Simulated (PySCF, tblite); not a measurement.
# C₄H₉BN−: changes of charge

What do calculations give for the changes of charge of C₄H₉BN− (`CCC[BH2-]C#N`)?

Programs: tblite 0.8.0 and PySCF 2.14.0, with routines of our own; each step states its level. All values are computed. Atoms count from 0.

### 1 The starting structure

15 atoms, charge -1, multiplicity 1; geometry from: start built from the parent or by distance geometry.

### 2 Relaxing the molecule with GFN2-xTB

What the job is given:

```
{"job": {"kind": "relax", "xc": "GFN2-xTB", "basis": "xTB"}, "charge": -1, "multiplicity": 1}
C     -2.139900    -0.153800    -0.044100
C     -0.735200     0.056700    -0.552300
C      0.305500    -0.432900     0.524900
B      1.807200    -0.224200     0.002100
C      2.218900     1.248700     0.074600
N      2.518700     2.365900     0.084600
H     -2.350900    -1.216600     0.152400
H     -2.855400     0.210900    -0.812100
H     -2.320500     0.431100     0.887900
H     -0.597900    -0.529600    -1.466300
H     -0.574800     1.123100    -0.755500
H      0.134000     0.132000     1.468900
H      0.112600    -1.501500     0.750100
H      2.542800    -0.858600     0.729100
H      1.926000    -0.635300    -1.088200
```

Launch:

```console
$ OMP_NUM_THREADS=1 python redox_run.py task.json out
```

The driver reads the jobs from task.json and runs them one after another.

What it wrote:

```text
step      E/eV     max force
  0    -475.58742    1.596
  1    -475.68453    0.623
  2    -475.70655    1.827
  3    -475.72243    1.166
  4    -475.73712    0.244
  5    -475.74335    0.139
  6    -475.74809    0.223
  7    -475.75075    0.160
  8    -475.75303    0.131
  9    -475.75446    0.085
 10    -475.75540    0.071
 11    -475.75596    0.059
 12    -475.75636    0.047
 13    -475.75672    0.058
 14    -475.75712    0.067
 15    -475.75752    0.063
 16    -475.75782    0.043
 17    -475.75803    0.039
 18    -475.75820    0.038
 19    -475.75839    0.046
 20    -475.75861    0.045
 21    -475.75879    0.030
 22    -475.75893    0.028
 23    -475.75906    0.028
 24    -475.75920    0.036
 25    -475.75936    0.034
 26    -475.75951    0.029
 27    -475.75969    0.047
 28    -475.75992    0.057
 29    -475.76020    0.050
 30    -475.76050    0.051
 31    -475.76082    0.049
 32    -475.76117    0.057
 33    -475.76160    0.071
 34    -475.76210    0.060
 35    -475.76258    0.047
 36    -475.76296    0.043
 37    -475.76326    0.053
 38    -475.76351    0.043
 39    -475.76368    0.031
 40    -475.76379    0.029
 41    -475.76391    0.038
 42    -475.76404    0.036
 43    -475.76415    0.022
 44    -475.76422    0.019
 45    -475.76428    0.022
 46    -475.76436    0.027
 47    -475.76444    0.026
 48    -475.76453    0.022
 49    -475.76461    0.018
 50    -475.76469    0.028
 51    -475.76478    0.033
 52    -475.76487    0.023
 53    -475.76494    0.020
 54    -475.76502    0.030
 55    -475.76512    0.034
 56    -475.76522    0.030
 57    -475.76529    0.016
 58    -475.76532    0.017
 59    -475.76534    0.020
 60    -475.76537    0.021
 61    -475.76540    0.016
 62    -475.76542    0.012
 63    -475.76544    0.014
 64    -475.76547    0.020
 65    -475.76551    0.017
 66    -475.76554    0.012
 67    -475.76556    0.011
 68    -475.76557    0.015
 69    -475.76560    0.018
 70    -475.76563    0.017
 71    -475.76565    0.013
 72    -475.76566    0.009
```

Along the way: (not every step is listed)

```tsv
step	energy from step 0 (eV)	largest force (eV/Å)
0	0.0000	1.5960
1	-0.0971	0.6232
2	-0.1191	1.8265
3	-0.1350	1.1662
4	-0.1497	0.2437
5	-0.1559	0.1394
6	-0.1607	0.2230
7	-0.1633	0.1599
8	-0.1656	0.1311
13	-0.1693	0.0583
18	-0.1708	0.0376
23	-0.1716	0.0284
28	-0.1725	0.0573
33	-0.1742	0.0707
38	-0.1761	0.0430
43	-0.1767	0.0221
48	-0.1771	0.0221
53	-0.1775	0.0196
58	-0.1779	0.0175
63	-0.1780	0.0145
67	-0.1781	0.0110
68	-0.1782	0.0147
69	-0.1782	0.0185
70	-0.1782	0.0166
71	-0.1782	0.0135
72	-0.1782	0.0091
```

Distances of close pairs at the start and the end, largest changes first:

```tsv
bond	before (Å)	after (Å)	change (Å)
C2–B3	1.604	1.656	+0.052
C1–C2	1.576	1.524	-0.051
B3–H14	1.171	1.221	+0.050
B3–C4	1.531	1.556	+0.025
C0–H8	1.115	1.090	-0.025
C0–C1	1.509	1.529	+0.021
C0–H7	1.111	1.092	-0.019
C2–H11	1.113	1.098	-0.016
```

The final coordinates are the input of the step that follows.

### 3 Infrared spectrum with GFN2-xTB

What the job is given:

```
{"job": {"kind": "ir", "xc": "GFN2-xTB", "basis": "xTB"}, "charge": -1, "multiplicity": 1}
C     -2.168264    -0.108070    -0.047655
C     -0.713756     0.072127    -0.484998
C      0.290828    -0.493582     0.512239
B      1.862983    -0.267222     0.044196
C      2.145789     1.260779    -0.038388
N      2.373561     2.394254    -0.096421
H     -2.394925    -1.165410     0.094202
H     -2.863099     0.292590    -0.789387
H     -2.345322     0.404555     0.897917
H     -0.571280    -0.416359    -1.454035
H     -0.512114     1.137789    -0.624920
H      0.110510    -0.023546     1.487698
H      0.084867    -1.564501     0.643487
H      2.625416    -0.748933     0.867544
H      2.065980    -0.758491    -1.055301
```

What it wrote:

```text
mode    cm-1     km/mol
  1      72.4      2.16
  2      78.4      0.50
  3     166.0      4.37
  4     229.2      0.05
  5     235.4      1.14
  6     314.6     19.74
  7     356.3      1.69
  8     499.6      8.18
  9     706.9     10.49
 10     754.5      5.90
 11     793.2      4.64
 12     843.7     15.38
 13     876.7      6.61
 14     941.3      1.83
 15     961.7      1.99
 16    1012.9     24.02
 17    1066.1      9.27
 18    1115.5     98.36
 19    1132.1     49.57
 20    1221.9    110.94
 21    1240.3      1.03
 22    1257.9      4.54
 23    1293.4     11.25
 24    1341.1      8.05
 25    1400.0      1.34
 26    1506.0      1.15
 27    1516.1      0.02
 28    1520.0      0.10
 29    1528.6      7.51
 30    2133.7    509.73
 31    2204.8    409.14
 32    2300.4    237.29
 33    2875.4    165.08
 34    2906.7    123.60
 35    2936.9     91.42
 36    2955.6     45.94
 37    2965.1    135.28
 38    2990.2    117.20
 39    3002.1     68.07
ZPE 318.521  H(298)-E 341.258  G(298)-E 236.143 kJ/mol  S 352.56 J/(mol K)
```

The strongest bands and the atoms that carry them (share of the mass-weighted mode):

```tsv
cm⁻¹	km/mol	atoms
1222	110.9	H13 45 %, H14 44 %
2134	509.7	H14 47 %, H13 44 %
2205	409.1	H13 50 %, H14 46 %
2300	237.3	C4 58 %, N5 41 %
2875	165.1	H12 61 %, H11 29 %
2907	123.6	H11 64 %, H12 31 %
2965	135.3	H7 44 %, H10 38 %, H9 12 %
2990	117.2	H6 70 %, H8 18 %
```

### 4 Geometry optimisation at PBE0-D3(BJ)/ma-def2-SVP

The job, as its differences from that of step 3:

```diff
@@ -1,2 +1,2 @@
-{"job": {"kind": "ir", "xc": "GFN2-xTB", "basis": "xTB"}, "charge": -1, "multiplicity": 1}
+{"job": {"xc": "PBE0", "basis": "ma-def2-SVP", "d3": "d3bj", "grid": 1, "kind": "geom"}, "charge": -1, "multiplicity": 1}
 C     -2.168264    -0.108070    -0.047655
```

What it wrote:

```text
step   0  E = -237.04925954  max force = 0.024759
step   1  E = -237.05163174  max force = 0.002328
step   2  E = -237.05167353  max force = 0.000310
step   3  E = -237.05167513  max force = 0.000185
optimisation converged
```

It took 1.7 min on 1 thread of AMD EPYC, shared host; peak memory 0.64 GiB.

Relaxation path:

```tsv
step	energy from step 0 (eV)	largest force component (eV/Å)
0	0.0000	1.2732
1	-0.0646	0.1197
2	-0.0657	0.0159
3	-0.0657	0.0095
```

Distances of close pairs at the start and the end, largest changes first:

```tsv
bond	before (Å)	after (Å)	change (Å)
B3–C4	1.556	1.594	+0.038
B3–H14	1.221	1.243	+0.022
B3–H13	1.221	1.241	+0.019
C2–B3	1.656	1.639	-0.017
C0–H8	1.090	1.104	+0.014
C0–H6	1.091	1.104	+0.014
C0–H7	1.092	1.105	+0.012
C1–H10	1.094	1.105	+0.012
```

The next job starts from the end point, and lists it.

```tsv
at the end point	value
point group (found at 0.08 Å tolerance)	C1
rotational constants (GHz, main isotopes)	7.197, 1.655, 1.440
```

### 5 Single point (C4H9BN−): PBE0-D3(BJ)/ma-def2-TZVP

Geometry: PBE0-D3(BJ)/ma-def2-SVP.

What the job is given:

```
{"job": {"kind": "sp", "xc": "PBE0", "basis": "ma-def2-TZVP", "d3": "d3bj", "grid": 2}, "charge": -1, "multiplicity": 1}
C     -2.189261    -0.119220    -0.048276
C     -0.736678     0.068629    -0.473723
C      0.294335    -0.474665     0.508571
B      1.855895    -0.264249     0.057038
C      2.213671     1.285818    -0.048350
N      2.455868     2.425868    -0.119107
H     -2.427404    -1.187849     0.095405
H     -2.902749     0.284327    -0.788865
H     -2.387565     0.386648     0.912500
H     -0.579564    -0.409580    -1.458445
H     -0.543687     1.144268    -0.639289
H      0.117871    -0.011704     1.500874
H      0.115694    -1.559446     0.651298
H      2.635191    -0.771776     0.878149
H      2.065803    -0.771380    -1.058330
```

What it wrote:

```text
coarse grid: 12072 points
cycle   1  E = -237.2174036188  dE =  2.051e-01  |g| = 5.553e-01  |ddm| = 2.710e+00
cycle   2  E = -237.1830919053  dE =  3.431e-02  |g| = 7.090e-01  |ddm| = 2.264e+00
cycle   3  E = -237.3106632695  dE = -1.276e-01  |g| = 1.470e-01  |ddm| = 1.409e+00
cycle   4  E = -237.3146337139  dE = -3.970e-03  |g| = 7.159e-02  |ddm| = 1.780e-01
cycle   5  E = -237.3156845537  dE = -1.051e-03  |g| = 1.883e-02  |ddm| = 6.122e-02
cycle   6  E = -237.3157741819  dE = -8.963e-05  |g| = 2.053e-03  |ddm| = 1.825e-02
cycle   7  E = -237.3157751784  dE = -9.965e-07  |g| = 6.620e-04  |ddm| = 3.105e-03
final grid: 115384 points
cycle   8  E = -237.3024318424  dE = -6.421e-05  |g| = 7.545e-03  |ddm| = 9.974e-02
cycle   9  E = -237.3024264742  dE =  5.368e-06  |g| = 8.729e-03  |ddm| = 1.726e-02
cycle  10  E = -237.3024462710  dE = -1.980e-05  |g| = 8.809e-04  |ddm| = 9.767e-03
cycle  11  E = -237.3024464009  dE = -1.299e-07  |g| = 5.349e-04  |ddm| = 1.219e-03
cycle  12  E = -237.3024464565  dE = -5.568e-08  |g| = 1.971e-04  |ddm| = 4.522e-04
cycle  13  E = -237.3024464651  dE = -8.534e-09  |g| = 2.378e-05  |ddm| = 1.592e-04
converged SCF energy = -237.3024464651
```

It took 74 s on 1 thread of AMD EPYC, shared host; peak memory 0.71 GiB.

The fields below are evaluated on a grid from the run's orbitals.

Frontier orbitals at PBE0/ma-def2-TZVP, with the share of their density that lies nearest to each atom:

```tsv
orbital	energy (eV)	lies on
HOMO	-2.88	H13, H14 about 27 % each; N5 20 %; B3 12 %
LUMO	2.76	H6, H7 about 27 % each; H8 17 %; H9, H12 about 6 % each
```

ELF in a plane through or near 8 of the atoms.

Ten even steps from '0' (0.00) to '9' (1.00):
```
0000000000000000000000000000
0000000000000000000000000000
0000145541000000000000000000
0001578874100000000000000000
0013789885200023100000000000
0013686476300499810022200000
0012577787400899910267730000
0001468525500799822589961000
0000256338600376575489840000
0000036898444573493846310000
0000012431497598675476300000
0000136741396655326999710000
0000699997467897205999930000
0000799997126999601899810000
0000499995016999800255100000
0000036751003898500000000000
0000000000000232000000000000
0000000000000000000000000000
0000000000000000000000000000
0000000000000000000000000000
```
The map spans 10.9 Å across and 9.2 Å up, centred on the molecule. Atoms in the plane (x, y in Å): C0 (2.2, 0.2), C2 (-0.2, -0.6), B3 (-1.8, -0.5), C4 (-2.4, 1.0), H6 (2.6, -0.9), H10 (0.4, 1.3), H12 (0.1, -1.7), H13 (-2.5, -1.3).

log10 of the density (e/Å³) in the same plane.

Ten even steps from ' ' (-4.0) to '@' (1.6):
```
          ........                                      
      ....::::::::::..                                  
    ..::----====----::......                            
  ..::--==++++++++==--::::..::......                    
  ::----++********++==--::::------::............        
..::--==++**######**++==--====++==------------::....    
..::--==++**######**++====++****++============--::..    
..::----++**####%%##++====++**##**++++******++==::::..  
  ..::--==++**##%%##**++++****####**######**++==--::..  
  ..::::==++****####********##########@@##**++==--::..  
    ..::--==++****##**##########****######**++==::::..  
    ..::--==++**##########@@##****++**####**++==::..    
    ::::--++**####********####**++==++****++==--::..    
    ..::--==++****++++++**####**++==========--::....    
    ..::--====++++======++****++==----------::::..      
      ..::----------------======--::::::......          
        ..::::::::::::::::----::::......                
          ..........................                    
                                                        
                                                        
```
The map spans 10.9 Å across and 9.2 Å up, centred on the molecule. Atoms in the plane (x, y in Å): C0 (2.2, 0.2), C2 (-0.2, -0.6), B3 (-1.8, -0.5), C4 (-2.4, 1.0), H6 (2.6, -0.9), H10 (0.4, 1.3), H12 (0.1, -1.7), H13 (-2.5, -1.3).

On the surface of density 0.002 e/bohr³ the electrostatic potential runs from -5.53 V near N5 to -2.32 V near H7.

### 6 Single point (C₄H₉BN radical): PBE0-D3(BJ)/ma-def2-TZVP

Geometry: PBE0-D3(BJ)/ma-def2-SVP, that of another charge or spin state.

The job, as its differences from that of step 5:

```diff
@@ -1,2 +1,2 @@
-{"job": {"kind": "sp", "xc": "PBE0", "basis": "ma-def2-TZVP", "d3": "d3bj", "grid": 2}, "charge": -1, "multiplicity": 1}
+{"job": {"kind": "sp", "xc": "PBE0", "basis": "ma-def2-TZVP", "d3": "d3bj", "grid": 2}, "charge": 0, "multiplicity": 2}
 C     -2.189261    -0.119220    -0.048276
```

What it wrote:

```text
final grid: 115384 points
cycle   1  E = -237.1240962679  dE =  2.952e-10  |g| = 6.931e-05  |ddm| = 8.460e-05
converged SCF energy = -237.1240962679
```

It took 4.4 min on 1 thread of AMD EPYC, shared host; peak memory 0.77 GiB.

### 7 Optimising the geometry with GFN2-xTB

This step treats C4H9BN radical, labelled `CCC[BH2-]C#[N+]` (the label fixes atoms and charge, not where charge and spin sit).

What the job is given:

```
{"job": {"kind": "relax", "xc": "GFN2-xTB", "basis": "xTB"}, "charge": 0, "multiplicity": 2}
C     -2.173000    -0.125300    -0.053600
C     -0.747400     0.077300    -0.496700
C      0.311800    -0.482300     0.511800
B      1.853400    -0.249600     0.036400
C      2.210400     1.282000    -0.037000
N      2.444900     2.424100    -0.127900
H     -2.427000    -1.182000     0.084400
H     -2.891300     0.293300    -0.783800
H     -2.378600     0.379800     0.911300
H     -0.588900    -0.412300    -1.453100
H     -0.550600     1.140300    -0.646200
H      0.109400    -0.018400     1.500700
H      0.104500    -1.557100     0.667900
H      2.642600    -0.773700     0.869300
H      2.058300    -0.754500    -1.057800
```

What it wrote:

```text
step      E/eV     max force
  0    -467.60756    2.635
  1    -467.57699    6.769
  2    -467.74020    0.685
  3    -467.77035    0.555
  4    -467.80377    0.559
  5    -467.81360    0.443
  6    -467.84006    0.412
  7    -467.86513    0.654
  8    -467.88503    0.695
  9    -467.90786    0.511
 10    -467.92408    0.240
 11    -467.92811    0.207
 12    -467.93214    0.123
 13    -467.93320    0.131
 14    -467.93486    0.124
 15    -467.93583    0.100
 16    -467.93670    0.070
 17    -467.93739    0.072
 18    -467.93823    0.085
 19    -467.93905    0.102
 20    -467.93971    0.077
 21    -467.94016    0.047
 22    -467.94052    0.051
 23    -467.94086    0.055
 24    -467.94111    0.038
 25    -467.94129    0.031
 26    -467.94149    0.057
 27    -467.94181    0.089
 28    -467.94224    0.099
 29    -467.94267    0.066
 30    -467.94295    0.036
 31    -467.94313    0.032
 32    -467.94330    0.053
 33    -467.94351    0.051
 34    -467.94368    0.027
 35    -467.94379    0.020
 36    -467.94385    0.019
 37    -467.94392    0.021
 38    -467.94399    0.019
 39    -467.94405    0.018
 40    -467.94409    0.015
 41    -467.94411    0.013
 42    -467.94412    0.008
```

Relaxation path: (not every step is listed) (the energy doesn't fall at every step)

```tsv
step	energy from step 0 (eV)	largest force (eV/Å)
0	0.0000	2.6349
1	0.0306	6.7688
2	-0.1326	0.6848
3	-0.1628	0.5553
4	-0.1962	0.5588
5	-0.2060	0.4431
6	-0.2325	0.4117
7	-0.2576	0.6535
8	-0.2775	0.6955
10	-0.3165	0.2399
12	-0.3246	0.1230
14	-0.3273	0.1244
16	-0.3291	0.0700
18	-0.3307	0.0853
20	-0.3322	0.0774
22	-0.3330	0.0505
24	-0.3336	0.0377
26	-0.3339	0.0565
28	-0.3347	0.0985
30	-0.3354	0.0364
32	-0.3357	0.0532
34	-0.3361	0.0272
36	-0.3363	0.0189
37	-0.3364	0.0212
38	-0.3364	0.0193
39	-0.3365	0.0181
40	-0.3365	0.0146
41	-0.3366	0.0135
42	-0.3366	0.0081
```

Close pairs (by a distance rule), those that changed most:

```tsv
bond	before (Å)	after (Å)	change (Å)
B3–H13	1.261	1.194	-0.068
C2–B3	1.630	1.679	+0.049
C1–C2	1.566	1.517	-0.049
B3–H14	1.222	1.191	-0.031
B3–C4	1.574	1.546	-0.029
C0–C1	1.507	1.530	+0.023
C4–N5	1.169	1.147	-0.022
C2–H11	1.111	1.090	-0.021
```

The final coordinates are the input of the step that follows.

### 8 Infrared spectrum with GFN2-xTB

What the job is given:

```
{"job": {"kind": "ir", "xc": "GFN2-xTB", "basis": "xTB"}, "charge": 0, "multiplicity": 2}
C     -2.151226    -0.125692    -0.025608
C     -0.711124     0.047539    -0.512302
C      0.252199    -0.545596     0.498884
B      1.831990    -0.204154     0.044887
C      2.284271     1.268820    -0.076438
N      2.511273     2.391057    -0.148543
H     -2.389958    -1.179697     0.098170
H     -2.839524     0.303430    -0.750497
H     -2.300364     0.376075     0.927825
H     -0.596409    -0.446970    -1.477988
H     -0.501865     1.109815    -0.649994
H      0.123529    -0.083959     1.478053
H      0.085199    -1.615624     0.600303
H      2.454031    -0.612388     0.978353
H      1.926569    -0.640989    -1.059479
```

What it wrote:

```text
mode    cm-1     km/mol
  1      54.6      0.24
  2      67.3      0.60
  3     151.3      3.14
  4     226.0      0.37
  5     232.3      6.80
  6     316.8     13.30
  7     335.9     39.24
  8     425.6     57.45
  9     497.5     14.20
 10     636.8    136.70
 11     741.3     35.87
 12     829.5     28.82
 13     854.3     74.04
 14     891.1     44.21
 15     939.1      8.40
 16     959.4     12.61
 17    1010.5     39.26
 18    1049.3     94.36
 19    1071.7     72.98
 20    1101.4      8.80
 21    1194.0     30.89
 22    1214.5      9.81
 23    1256.2      2.87
 24    1313.1      5.04
 25    1401.0      1.02
 26    1459.2      0.15
 27    1488.9      4.44
 28    1490.9      2.14
 29    1499.8      2.22
 30    2315.0    251.69
 31    2374.9     22.09
 32    2430.0     61.98
 33    2976.7      5.95
 34    2985.7     31.88
 35    2994.5     27.34
 36    3014.9     32.36
 37    3029.4     32.76
 38    3034.1     52.48
 39    3037.8     30.90
ZPE 316.426  H(298)-E 340.279  G(298)-E 231.531 kJ/mol  S 364.74 J/(mol K)
```

The strongest bands and the atoms that carry them (share of the mass-weighted mode):

```tsv
cm⁻¹	km/mol	atoms
426	57.5	C4 30 %, H13 22 %, H14 17 %, B3 17 %
637	136.7	C2 35 %, B3 23 %
854	74.0	H13 45 %, C2 11 %
1049	94.4	C1 31 %, C0 25 %, H13 13 %
1072	73.0	H14 31 %, H13 29 %, C1 11 %
2315	251.7	C4 56 %, N5 41 %
2430	62.0	H14 71 %, H13 19 %, B3 10 %
3034	52.5	H6 57 %, H8 29 %
```

### 9 Relaxing the molecule at PBE0-D3(BJ)/ma-def2-SVP

This step treats C4H9BN radical, labelled `CCC[BH2-]C#[N+]` (the label fixes atoms and charge, not where charge and spin sit).

The job, as its differences from that of step 8:

```diff
@@ -1,2 +1,2 @@
-{"job": {"kind": "ir", "xc": "GFN2-xTB", "basis": "xTB"}, "charge": 0, "multiplicity": 2}
+{"job": {"xc": "PBE0", "basis": "ma-def2-SVP", "d3": "d3bj", "grid": 1, "kind": "geom"}, "charge": 0, "multiplicity": 2}
 C     -2.151226    -0.125692    -0.025608
```

What it wrote:

```text
step   0  E = -236.88546971  max force = 0.046833
step   1  E = -236.89537627  max force = 0.025946
step   2  E = -236.89789877  max force = 0.005319
step   3  E = -236.89870291  max force = 0.003827
step   4  E = -236.89895072  max force = 0.003178
step   5  E = -236.89906578  max force = 0.003609
step   6  E = -236.89930680  max force = 0.006111
step   7  E = -236.89946294  max force = 0.001596
step   8  E = -236.89956345  max force = 0.002279
step   9  E = -236.89959914  max force = 0.001488
step  10  E = -236.89962827  max force = 0.000295
step  11  E = -236.89962898  max force = 0.000211
optimisation converged
```

It took 5.2 min on 1 thread of AMD EPYC, shared host; peak memory 0.64 GiB.

Along the way:

```tsv
step	energy from step 0 (eV)	largest force component (eV/Å)
0	0.0000	2.4083
1	-0.2696	1.3342
2	-0.3382	0.2735
3	-0.3601	0.1968
4	-0.3668	0.1634
5	-0.3700	0.1856
6	-0.3765	0.3142
7	-0.3808	0.0821
8	-0.3835	0.1172
9	-0.3845	0.0765
10	-0.3853	0.0152
11	-0.3853	0.0109
```

Distances of close pairs at the start and the end, largest changes first:

```tsv
bond	before (Å)	after (Å)	change (Å)
C2–B3	1.679	1.742	+0.064
B3–H13	1.194	1.254	+0.060
C4–N5	1.147	1.163	+0.016
B3–H14	1.191	1.206	+0.015
C0–H7	1.088	1.101	+0.014
C0–H6	1.088	1.100	+0.013
C0–H8	1.088	1.100	+0.012
C1–C2	1.517	1.527	+0.010
```

The end geometry stands in the next job.

```tsv
at the end point	value
point group (found at 0.08 Å tolerance)	C1
rotational constants (GHz, main isotopes)	7.511, 1.658, 1.476
dipole moment (D)	5.25
⟨S²⟩	0.756
```

(Continued in part 2 of 2.)
